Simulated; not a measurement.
Predict the output of the script below (unnamed code's Python interface).

`run_freq.py`
```python
"""Vibrations of CHFOSe."""

import dft as az
import numpy as np

chfose = (
    az.Crystal.molecule()
    .atom("O", (0.2642, 0.9854, 0.1149))
    .atom("C", (0.2197, -0.3605, 0.1184))
    .atom("F", (1.236, -1.0211, 0.6528))
    .atom("Se", (-1.1066, -1.1975, -0.6041))
    .atom("H", (-0.5634, 1.52, -0.3235))
)

base = (
    chfose.calculation()
    .basis(gaussian="def2-SVP")
    .functional("b3lyp", dispersion="d4")
    .scf(lower_state_search="light")
)
symbols = [site.symbol for site in chfose.cartesian_sites]
start = np.array([site.position_ang for site in chfose.cartesian_sites], dtype=float)
r = base.relax(force_tolerance=0.003).run(threads=1).report
end = np.array(r["positions_ang"])

print("final positions (A) and the move of each atom")
for symbol, xyz, old in zip(symbols, end, start):
    print(f"{symbol:2s} {xyz[0]:10.5f} {xyz[1]:10.5f} {xyz[2]:10.5f}   {np.linalg.norm(xyz - old):7.4f}")

# frequencies need a stationary point, so they are taken at the relaxed geometry
minimum = az.Crystal.molecule()
for symbol, xyz in zip(symbols, end):
    minimum = minimum.atom(symbol, xyz.tolist())
vibrating = (
    minimum.calculation()
    .basis(gaussian="def2-SVP")
    .functional("b3lyp", dispersion="d4")
    .scf(lower_state_search="light")
    .phonons(temperatures=(200, 600, 100))
)
vib = vibrating.run(threads=1).report["vibrations"]
sums = vib["harmonic_sums"]
modes = [m["omega_inv_cm"] for m in sums["modes_at_gamma"] if m["rigid_motion"] == "no"]
print("frequencies (1/cm):", " ".join(f"{w:.0f}" for w in modes))
print("imaginary modes:", sum(w < 0 for w in modes), " zero-point energy:", round(sums["zero_point_energy_ev"], 4), "eV")
print("T (K)   F_vib (eV)   S_vib (meV/K)   C_vib (meV/K)")
for row in zip(sums["temperatures_k"], sums["vibrational_free_energy_ev"], vib["entropy_ev_per_k"], vib["heat_capacity_ev_per_k"]):
    print(f"{row[0]:6.1f} {row[1]:11.4f} {1000 * row[2]:13.4f} {1000 * row[3]:15.4f}")
```

```console
$ python run_freq.py
final positions (A) and the move of each atom
O     0.30844    0.98468    0.14524    0.0537
C     0.17235   -0.32326    0.08074    0.0710
F     1.21780   -0.88099    0.64480    0.1415
Se   -1.17608   -1.23668   -0.63623    0.0860
H    -0.47261    1.38256   -0.27605    0.1714
frequencies (1/cm): 354 429 598 621 733 1118 1380 1402 3756
imaginary modes: 0  zero-point energy: 0.6442 eV
T (K)   F_vib (eV)   S_vib (meV/K)   C_vib (meV/K)
 200.0      0.6414        0.0573          0.1500
 300.0      0.6316        0.1423          0.2730
 400.0      0.6128        0.2345          0.3686
 500.0      0.5848        0.3249          0.4409
 600.0      0.5480        0.4103          0.4950
```

The settings weren't tested for convergence. The frequencies are harmonic and unscaled, in a modest basis. The result belongs to the one conformer reached from this start, and soft torsions count as harmonic oscillators. b3lyp holds the VWN-RPA fit, as in Gaussian; the form of ORCA and Turbomole is b3lyp5. Run time: 81 s on 1 thread of Arm Neoverse V2, with other jobs on the host, peak memory 0.23 GiB.

(A comment or docstring line of the script was reworded after the run, the code is as it ran; lines on the test bed's own set-up are left out of the output.)
